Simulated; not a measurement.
# ScB2: a trial structure relaxed, part 2 of 2

The task: take a trial cell of ScB2 to zero force and stress.

DFT PBE, scalar-relativistic, plane waves, PAW.

**4. Spin check on a coarse mesh**

input.yaml reads:

```yaml
crystal:
  lattice:
    - [3.355196332, 0.0, 0.0]
    - [0.0, 3.355196332, 0.0]
    - [0.0, 0.0, 28.07968268]
  atoms:
    - { symbol: Sc, position: [0.0, 0.0, 0.3027099735], spin: 1.0 }
    - { symbol: B, position: [0.5, 0.5, 0.3299231922] }
    - { symbol: B, position: [0.5, 0.5, 0.2754967548] }
  periodic: [true, true, false]
basis:
  ecutwfc: 420
kpoints:
  mp_grid: { grid: [6, 6, 1] }
hamiltonian:
  xc: pbe
scf:
  occupations: { method: gaussian, width: 0.1 }
  lower_state_search: "off"
output:
  forces: true
  stress: true
  eigenvalues: true
  populations: true
magnetization:
  spin_polarized: true
```

Started as:

```
$ dft run input.yaml --threads 1 --pin off --max-ram 2048MiB --backend cpu --events-out ev --progress --plain --runs-dir out
```

Output (excerpt; [...] marks lines left out):

```text
[...]
SCF converged after 17 iterations
Magnetization: 0.1861 μB (8.5931 up, 8.4069 down)
Absolute magnetization: 0.1876 μB (∫|ρ↑−ρ↓|, with the PAW one-centre terms)
Spin contamination: 0.0072 ħ² per cell (⟨S²⟩ above its minimum at these occupations)
Per-site moments (μB) at R_I (Å): [(0.011299311323481663, 1.0281581267538444), (0.022921683988452308, 0.6304143002828893), (0.022921683988452346, 0.6304143002828893)]
Free energy (F): -2444.894391 eV
[...]
E sigma→0 (E₀):  -2444.888053 eV
Entropy (-TS):   -0.012675 eV (-4.225 meV/atom)
Fermi energy:    -5.250745 eV
[...]
--- Forces (eV/Å), atoms counted from 1 ---
  atom   1  Sc    -0.00000000     0.00000000     0.00000000
  atom   2  B      0.00000000     0.00000000    -0.02510262
  atom   3  B      0.00000000     0.00000000     0.02510262
[...]
--- 2D stress c σ (N/m, compression-positive) ---
        0.141669       0.000000       0.000000
        0.000000       0.141669       0.000000
        0.000000       0.000000       0.000000
  P = ½ c Tr σ = 0.1417 N/m
--- Band table (eV; the first three rows and the last of 20) ---
  k-point 0 ↑: bands = ["-54.2809", "-33.1400", "-32.7313", "-32.7313", "-14.9024", "-8.8110", "-6.7237", "-4.7208", "-4.6656", "-4.6656", "-3.2839", "-3.2839", "-2.1064"]
[...]
--- Löwdin populations: 3 sites ---
  site symbol       q [e]    m [muB]
     0     Sc     10.0615     0.0321
     1      B      3.4374     0.0765
     2      B      3.4374     0.0765
  spilling = 0.003745 (of n_electrons = 17.000000)
```

It took 12 s on 1 thread of Arm Neoverse V2, shared host; peak memory 0.51 GiB.

Site by site:

```
atom  moment in the atom's sphere (μB)  Löwdin electrons
 Sc1                              0.01             10.06
  B2                              0.02              3.44
  B3                              0.02              3.44
```

The same cell is solved with trial moments on Sc. The largest site moment that stays is 0.02 μB and the cell's total 0.19 μB. The workflow keeps spin only above 0.25 μB on a site, so the next run goes without spin.

**5. Full relaxation**

The end of the coarse run is the new start.

input.yaml reads:

```yaml
crystal:
  lattice:
    - [3.355196332, 0.0, 0.0]
    - [0.0, 3.355196332, 0.0]
    - [0.0, 0.0, 28.07968268]
  atoms:
    - { symbol: Sc, position: [0.0, 0.0, 0.3027099735] }
    - { symbol: B, position: [0.5, 0.5, 0.3299231922] }
    - { symbol: B, position: [0.5, 0.5, 0.2754967548] }
  periodic: [true, true, false]
basis:
  ecutwfc: 420
kpoints:
  mp_grid: { grid: [14, 14, 1] }
hamiltonian:
  xc: pbe
scf:
  occupations: { method: gaussian, width: 0.1 }
output:
  forces: true
  stress: true
  eigenvalues: true
relax:
  adjacent_minimum: "off"
  f_tol: 0.01
  max_steps: 80
  cell: { stress_2d_tol: 0.02 }
```

Started as:

```
$ dft run input.yaml --threads 1 --pin off --max-ram 2048MiB --backend cpu --events-out ev --progress --plain --runs-dir out
```

Output:

```text
Warning: RAYON_NUM_THREADS=1 ignored (pool sized by the plan → 1); use --threads N
[... 9 set-up lines as earlier in the session ...]
Crystal: 3 atoms, lattice volume = 316.103 Å³
Basis set: ecut = 420 eV, 6205 PW (Γ), exchange–correlation on 48×48×384 points (8 copies of the dense FFT grid, shifted against one another)
Bands: 13, of which v1, the nominal top of the filled ones, is band 9 counted from 1 (8 counted from 0)
[... 1 set-up line as earlier in the session ...]
Space group: P4/mmm (ITA 123), of the structure as read, at distance tolerance 6.8e-5 Å
k-points: 36 of 196
[... 8 set-up lines as earlier in the session ...]
SCF iter   1: F=—  HF=-2444.904067 eV  |F-HF|=—  |Δ(HF+E_count)|=         —  Δρ=4.08e-3  dr2=6.82e-2  ethr=1.77e-3  ⟨swp⟩=8.1  Hψ=3469  notcnv=0
preconditioner: auto → LDOS  [metal: Δε(μ)=0.090 eV  Ē_g=5.807 eV  σ=0.100 eV  W_gap=0.47  n_scr=14 (ndim 8)  ℏωp=6.3 eV  f_vac=0.793  D(μ)=1.70/eV (n_scr^D=8)  β→1.0]
SCF iter   2: F=—  HF=-2444.895736 eV  |F-HF|=—  |Δ(HF+E_count)|=   8.33e-3  Δρ=2.06e-3  dr2=1.99e-2  ethr=4.01e-4  ⟨swp⟩=3.4  Hψ=1308  notcnv=0  defer=1
SCF iter   3: F=—  HF=-2444.891563 eV  |F-HF|=—  |Δ(HF+E_count)|=   4.17e-3  Δρ=2.99e-4  dr2=4.17e-4  ethr=1.17e-4  ⟨swp⟩=3.1  Hψ=896  notcnv=0  defer=1
SCF iter   4: F=—  HF=-2444.891807 eV  |F-HF|=—  |Δ(HF+E_count)|=   2.45e-4  Δρ=1.20e-4  dr2=3.04e-5  ethr=2.45e-6  ⟨swp⟩=2.8  Hψ=838  notcnv=0  defer=1
SCF iter   5: F=—  HF=-2444.891837 eV  |F-HF|=—  |Δ(HF+E_count)|=   2.91e-5  Δρ=2.89e-5  dr2=3.17e-6  ethr=1.79e-7  ⟨swp⟩=3.0  Hψ=875  notcnv=0  defer=1
SCF iter   6: F=—  HF=-2444.891841 eV  |F-HF|=—  |Δ(HF+E_count)|=   4.71e-6  Δρ=7.27e-6  dr2=3.28e-7  ethr=1.86e-8  ⟨swp⟩=3.4  Hψ=867  notcnv=0  defer=1
SCF iter   7: F=-2444.891842 eV  HF=-2444.891842 eV  |F-HF|=4.26e-8  |Δ(HF+E_count)|=   4.24e-7  Δρ=2.45e-6  dr2=2.98e-8  ethr=5.88e-10  ⟨swp⟩=10.8  Hψ=2928  notcnv=0
SCF 1 converged in 7 iterations: F = -2444.891842 eV  dr2 = 2.98e-8
relax step   1: F+E_penalty+E_count = -2444.89184175 eV  Δ(F+E_penalty+E_count) = +0.000e0 eV  max|allowed force component| = 4.657e-2 eV/Å  Δτ_max = 0.0000 Å  P = +0.045 N/m  Ω = 316.103 Å³  fix = [c, alpha, beta]  reactions: c +0.000 N/m  (7 SCF iters, dr2 threshold 1.00e-7 eV, accepted)
Crystal: 3 atoms, lattice volume = 316.342 Å³
[... 2 set-up lines as earlier in the session ...]
iter 1 solved again at ethr=1.38e-7 eV; its pass at ethr=3.10e-3 eV (dr2=2.34e-5 eV) is discarded
SCF iter   1: F=—  HF=-2444.891925 eV  |F-HF|=—  |Δ(HF+E_count)|=         —  Δρ=6.67e-5  dr2=2.41e-5  ethr=1.38e-7  ⟨swp⟩=3.0  Hψ=4016  notcnv=0
preconditioner: auto → LDOS  [metal: Δε(μ)=0.036 eV  Ē_g=5.723 eV  σ=0.100 eV  W_gap=0.20  n_scr=14 (ndim 8)  ℏωp=6.3 eV  f_vac=0.788  D(μ)=2.25/eV (n_scr^D=10)  β→1.0]
SCF iter   2: F=—  HF=-2444.891872 eV  |F-HF|=—  |Δ(HF+E_count)|=   5.34e-5  Δρ=1.93e-5  dr2=1.34e-6  ethr=1.38e-7  ⟨swp⟩=2.0  Hψ=622  notcnv=0
SCF iter   3: F=—  HF=-2444.891874 eV  |F-HF|=—  |Δ(HF+E_count)|=   2.05e-6  Δρ=7.18e-6  dr2=2.40e-7  ethr=7.97e-10  ⟨swp⟩=9.4  Hψ=2857  notcnv=0
SCF iter   4: F=-2444.891874 eV  HF=-2444.891874 eV  |F-HF|=3.09e-9  |Δ(HF+E_count)|=   1.42e-7  Δρ=2.09e-6  dr2=2.68e-8  ethr=7.97e-10  ⟨swp⟩=5.2  Hψ=1537  notcnv=0
SCF 2 converged in 4 iterations: F = -2444.891874 eV  dr2 = 2.68e-8
relax step   2: F+E_penalty+E_count = -2444.89187396 eV  Δ(F+E_penalty+E_count) = -3.221e-5 eV  max|allowed force component| = 2.331e-2 eV/Å  Δτ_max = 0.0006 Å  P = +0.012 N/m  Ω = 316.342 Å³  energy of the carried Pulay correction = -2.220e-5 eV  fix = [c, alpha, beta]  reactions: c +0.000 N/m  (4 SCF iters, dr2 threshold 1.36e-7 eV, accepted)
Crystal: 3 atoms, lattice volume = 316.440 Å³
iter 1 solved again at ethr=1.39e-7 eV; its pass at ethr=3.10e-3 eV (dr2=2.37e-5 eV) is discarded
SCF iter   1: F=—  HF=-2444.891930 eV  |F-HF|=—  |Δ(HF+E_count)|=         —  Δρ=6.85e-5  dr2=2.43e-5  ethr=1.39e-7  ⟨swp⟩=2.2  Hψ=3636  notcnv=0
preconditioner: auto → LDOS  [metal: Δε(μ)=0.032 eV  Ē_g=5.723 eV  σ=0.100 eV  W_gap=0.18  n_scr=14 (ndim 8)  ℏωp=6.3 eV  f_vac=0.788  D(μ)=2.25/eV (n_scr^D=10)  β→1.0]
SCF iter   2: F=—  HF=-2444.891876 eV  |F-HF|=—  |Δ(HF+E_count)|=   5.45e-5  Δρ=2.73e-5  dr2=2.83e-6  ethr=1.39e-7  ⟨swp⟩=2.6  Hψ=712  notcnv=0
SCF iter   3: F=—  HF=-2444.891878 eV  |F-HF|=—  |Δ(HF+E_count)|=   1.91e-6  Δρ=7.63e-6  dr2=3.34e-7  ethr=1.67e-8  ⟨swp⟩=2.6  Hψ=694  notcnv=0
SCF iter   4: F=-2444.891878 eV  HF=-2444.891878 eV  |F-HF|=3.63e-8  |Δ(HF+E_count)|=   2.19e-7  Δρ=1.87e-6  dr2=1.98e-8  ethr=2.00e-10  ⟨swp⟩=6.3  Hψ=2880  notcnv=0
SCF 3 converged in 4 iterations: F = -2444.891878 eV  dr2 = 1.98e-8
relax step   3: F+E_penalty+E_count = -2444.89187781 eV  Δ(F+E_penalty+E_count) = -3.845e-6 eV  max|allowed force component| = 1.534e-3 eV/Å  Δτ_max = 0.0005 Å  P = +0.001 N/m  Ω = 316.440 Å³  energy of the carried Pulay correction = -3.132e-5 eV  fix = [c, alpha, beta]  reactions: c +0.000 N/m  (4 SCF iters, dr2 threshold 3.39e-8 eV, accepted)
[... 1 set-up line as earlier in the session ...]
iter 1 solved again at ethr=2.48e-7 eV; its pass at ethr=3.10e-3 eV (dr2=4.22e-5 eV) is discarded
SCF iter   1: F=—  HF=-2444.891908 eV  |F-HF|=—  |Δ(HF+E_count)|=         —  Δρ=2.10e-6  dr2=1.73e-8  ethr=2.48e-7  ⟨swp⟩=5.1  Hψ=5310  notcnv=0
eigensolver tolerance schedule: the retry pair's looser diagonalisation over-reported the residual by 2431.44 of it (diagonalisation noise at 0.24 of the residual, at the tolerance the schedule requests for it); recorded, not acted on — ethr = c·dr2/N_el stays at c = 1.0e-1
preconditioner: auto → LDOS  [metal: Δε(μ)=0.032 eV  Ē_g=5.721 eV  σ=0.100 eV  W_gap=0.18  n_scr=14 (ndim 8)  ℏωp=6.3 eV  f_vac=0.788  D(μ)=2.24/eV (n_scr^D=10)  β→1.0]
SCF iter   2: F=—  HF=-2444.891914 eV  |F-HF|=—  |Δ(HF+E_count)|=   5.51e-6  Δρ=5.59e-7  dr2=8.90e-10  ethr=1.02e-10  ⟨swp⟩=4.2  Hψ=1244  notcnv=0
SCF iter   3: F=—  HF=-2444.891914 eV  |F-HF|=—  |Δ(HF+E_count)|=   1.92e-8  Δρ=2.44e-7  dr2=2.54e-10  ethr=5.24e-12  ⟨swp⟩=3.1  Hψ=926  notcnv=0
SCF iter   4: F=—  HF=-2444.891914 eV  |F-HF|=—  |Δ(HF+E_count)|=   9.51e-9  Δρ=5.64e-8  dr2=9.02e-12  ethr=1.49e-12  ⟨swp⟩=3.4  Hψ=955  notcnv=0
SCF iter   5: F=-2444.891914 eV  HF=-2444.891914 eV  |F-HF|=2.31e-10  |Δ(HF+E_count)|=   1.01e-8  Δρ=1.21e-8  dr2=1.11e-12  ethr=1.00e-12  ⟨swp⟩=12.2  Hψ=3048  notcnv=0
SCF 4 converged in 5 iterations: F = -2444.891914 eV  dr2 = 1.11e-12
relax step   4: F+E_penalty+E_count = -2444.89191363 eV  Δ(F+E_penalty+E_count) = -3.582e-5 eV  max|allowed force component| = 1.789e-3 eV/Å  Δτ_max = 0.0000 Å  P = +0.002 N/m  Ω = 316.440 Å³  fix = [c, alpha, beta]  reactions: c +0.000 N/m  stress off target by 1.73e-3 N/m on what of the cell is left free  SCF on the basis re-selected at this cell (its energy is not comparable with the rows above)  (5 SCF iters)
basis re-selected at this cell: Δ(F+E_penalty+E_count) = -3.582e-5 eV, ΔP = +0.000 N/m vs the last step (what re-selecting the basis moved, of the pressure what is left beyond the Pulay correction that the steps carried, after the strain that the cell walked since its last selection, with what the two solves' SCF thresholds leave and, on support functions, any second-order correction that the steps lacked; it is no measure of the basis error at this ecutwfc). This SCF's stress stands 1.73e-3 N/m from its target on what of the cell is left free (relax.cell.stress_2d_tol is 2.00e-2 N/m) and its largest allowed force component is 1.79e-3 eV/Å (relax.f_tol is 1.00e-2 eV/Å): within both
SCF converged after 5 iterations
Free energy (F): -2444.891914 eV
Harris-Foulkes:  -2444.891914 eV  (|F-HF|=2.31e-10)
Internal energy: -2444.880711 eV  (E = F + TS)
E sigma→0 (E₀):  -2444.886312 eV
Entropy (-TS):   -0.011202 eV (-3.734 meV/atom)
Fermi energy:    -5.228394 eV
--- Per-component energies (eV) ---
  E_band       = -384.244486
  E_kinetic    = 349.256643
  E_local      = -15350.040495  (includes V_loc(G=0)·N_el)
  E_nonlocal   = 107.955856
  E_hartree    = 7414.935859
  E_xc         = -165.088485
  E_vxc        = -200.659386  (∫ρ·V_xc dr)
  E_paw        = -1112.176629  (= ΣΔE_a)
  E_vpaw       = -120.628756  (= ΣTr[D̂ρ^β])
  E_aug_tail   = 0.000005  (compensation charges beyond the density's cutoff)
  E_ewald      = 6310.276536
  E_smearing   = -0.011202  (= −TS)
  E_closure    = -0.000000  (closes the sum)
  Σ components = -2444.891914   (vs F -2444.891914, Δ=0.00e0)
--- Forces (eV/Å), atoms counted from 1 ---
  atom   1  Sc    -0.00000000     0.00000000     0.00000000
  atom   2  B      0.00000000     0.00000000     0.00178895
  atom   3  B      0.00000000     0.00000000    -0.00178895
  max |Σ_I F_I| component: 1.26e-29 eV/Å
--- 2D stress c σ (N/m, compression-positive) ---
        0.001727       0.000000       0.000000
        0.000000       0.001727       0.000000
        0.000000       0.000000       0.000000
  P = ½ c Tr σ = 0.0017 N/m
--- Band table (eV; the first three rows and the last of 36) ---
  k-point 0: bands = ["-54.2440", "-33.1030", "-32.6950", "-32.6950", "-14.8564", "-8.7337", "-6.6369", "-4.6920", "-4.6427", "-4.6427", "-3.2468", "-3.2468", "-2.0700"]
  k-point 1: bands = ["-54.2432", "-33.1020", "-32.7051", "-32.6937", "-14.8000", "-8.7135", "-6.6109", "-5.3357", "-4.8449", "-4.0693", "-3.2907", "-3.2087", "-1.7956"]
  k-point 2: bands = ["-54.2410", "-33.0994", "-32.7333", "-32.6902", "-14.6357", "-8.6561", "-6.6311", "-5.9555", "-5.2806", "-3.5128", "-3.4047", "-3.0970", "-1.6661"]
  k-point 35: bands = ["-54.2131", "-33.0646", "-32.8573", "-32.8573", "-13.5947", "-7.3273", "-7.3273", "-6.1722", "-5.4992", "-5.4992", "-4.0280", "-2.4742", "-0.7793"]
--- Relaxed structure (3 steps of the walk, 3 accepted, 1 SCFs on fresh bases) ---
  F+E_penalty+E_count = -2444.89191363 eV   max|allowed force component| = 1.789e-3 eV/Å   (the final SCF, on the basis selected at the relaxed cell)
  cell:  # Å, volume = 316.4398 Å³
    - [3.35698552242263, 0.0, 0.0]
    - [0.0, 3.35698552242263, 0.0]
    - [0.0, 0.0, 28.07968268]
  atoms:
    - { symbol: Sc, position: [-6.156824225584643e-36, 7.474141700254499e-37, 0.3027099735] }
    - { symbol: B, position: [0.5, 0.5, 0.3298839114850048] }
    - { symbol: B, position: [0.5, 0.5, 0.2755360355149953] }
```

It took 37 s on 1 thread of Arm Neoverse V2, shared host; peak memory 0.53 GiB.

Relaxation path:

```
step  energy from step 1 (eV/cell)  largest force component (eV/Å)  area (Å²)
   1                        0.0000                          0.0466     11.257
   2                        0.0000                          0.0233     11.266
   3                        0.0000                          0.0015     11.269
   4                       -0.0001                          0.0018     11.269
```

Step 1 is the start. The plane-wave basis is chosen anew at step 4, where the geometry repeats and the energy can jump.

```
                                                 before            after
                                 a (Å)            3.355            3.357
                                 b (Å)            3.355            3.357
                                 γ (°)             90.0             90.0
                        area (Å²/atom)             3.75             3.76
thickness between outermost nuclei (Å)             1.53             1.53
                 shortest distance (Å)            1.528            1.526
                           layer group  p4/mmm (No. 61)  p4/mmm (No. 61)
```

**6. Variant: xc r2scan, ecutwfc left out**

input.yaml reads:

```yaml
crystal:
  lattice:
    - [3.3569855224, 0.0, 0.0]
    - [0.0, 3.3569855224, 0.0]
    - [0.0, 0.0, 28.07968268]
  atoms:
    - { symbol: Sc, position: [0.0, 0.0, 0.3027099735] }
    - { symbol: B, position: [0.5, 0.5, 0.3298839115] }
    - { symbol: B, position: [0.5, 0.5, 0.2755360355] }
  periodic: [true, true, false]
kpoints:
  mp_grid: { grid: [14, 14, 1] }
hamiltonian:
  xc: r2scan
scf:
  occupations: { method: gaussian, width: 0.1 }
output:
  forces: true
  eigenvalues: true
  stress: true
```

Started as:

```
$ dft run input.yaml --threads 1 --pin off --max-ram 2048MiB --backend cpu --events-out ev --progress --plain --runs-dir out
```

Output (excerpt; [...] marks lines left out):

```text
Warning: RAYON_NUM_THREADS=1 ignored (pool sized by the plan → 1); use --threads N
[...]
[... 1 set-up line as earlier in the session ...]
Pseudopotential: Sc, paw, valence charge 11, recommended cutoff 500 eV (meta_gga), Sc.paw
Pseudopotential: B, paw, valence charge 3, recommended cutoff 500 eV (meta_gga), B.paw
Functional definition: r2SCAN
[...]
Crystal: 3 atoms, lattice volume = 316.440 Å³
Basis set: ecut = 500 eV, 8015 PW (Γ), exchange–correlation on 100×100×864 points (64 copies of the dense FFT grid, shifted against one another)
Bands: 13, of which v1, the nominal top of the filled ones, is band 9 counted from 1 (8 counted from 0)
[... 2 set-up lines as earlier in the session ...]
k-points: 36 of 196
[...]
SCF iter   1: F=—  HF=-2450.946015 eV  |F-HF|=—  |Δ(HF+E_count)|=         —  Δρ=5.46e-3  dr2=1.05e-1  dr2_τ=1.66e-1  ethr=1.77e-3  ⟨swp⟩=8.4  Hψ=3578  notcnv=0
[...]
SCF iter   8: F=-2450.967540 eV  HF=-2450.967540 eV  |F-HF|=2.56e-10  |Δ(HF+E_count)|=   6.95e-8  Δρ=1.18e-6  dr2=7.28e-9  dr2_τ=9.51e-11  ethr=5.88e-10  ⟨swp⟩=10.4  Hψ=2841  notcnv=0
[...]
SCF converged after 8 iterations
Free energy (F): -2450.967540 eV
[...]
E sigma→0 (E₀):  -2450.962410 eV
Entropy (-TS):   -0.010259 eV (-3.420 meV/atom)
Fermi energy:    -5.288700 eV
[...]
--- Forces (eV/Å), atoms counted from 1 ---
  atom   1  Sc    -0.00000000     0.00000000     0.00000000
  atom   2  B      0.00000000     0.00000000    -0.33380215
  atom   3  B      0.00000000     0.00000000     0.33380215
[...]
--- 2D stress c σ (N/m, compression-positive) ---
        0.450225       0.000000       0.000000
        0.000000       0.450225       0.000000
        0.000000       0.000000       0.000000
  P = ½ c Tr σ = 0.4502 N/m
--- Band table (eV; the first three rows and the last of 36) ---
  k-point 0: bands = ["-56.4981", "-34.3671", "-33.9590", "-33.9590", "-15.6558", "-9.1658", "-6.7888", "-4.7503", "-4.7503", "-4.5980", "-3.1254", "-3.1254", "-2.0133"]
[...]
```

Run time: 23 s. Hardware: 1 thread of Arm Neoverse V2, shared host; peak memory 1.1 GiB.

```
    run     ending   energy change  gap (eV)  force (eV/Å)  cycles  time
 step 5  converged               -      0.00          0.00       -  37 s
variant  converged  not comparable      0.00          0.33       8  23 s
```

Total energies don't compare across a change of functional; the largest force goes from 0.00 to 0.33 eV/Å. The cutoff changed too.

**7. What came out**

The summary covers parts 1 to 2. Changes of volume or cell count from the first structure of part 1.

| quantity | value |
| --- | --- |
| symmetry at the end (tolerance 0.05 Å) | layer group p4/mmm (No. 61) |
| relaxed cell | a = 3.357 Å, b = 3.357 Å, γ = 90.0° |
| area | 3.76 Å²/atom |
| thickness between outermost nuclei | 1.53 Å |
| energy over the elements | +0.92 eV/atom |
| gap on the mesh | none (metal) |

The layer group p4/mmm (No. 61) is kept, and the area per atom grows by 4.3 % from the first guess. With a positive formation energy it can't be a ground state. No finished test with a distortion of lower symmetry is shown, so the end may be a saddle point. Other magnetic orders were not searched. The last relaxation has no spin, and with this many d or unpaired electrons a magnetic state may lie lower.
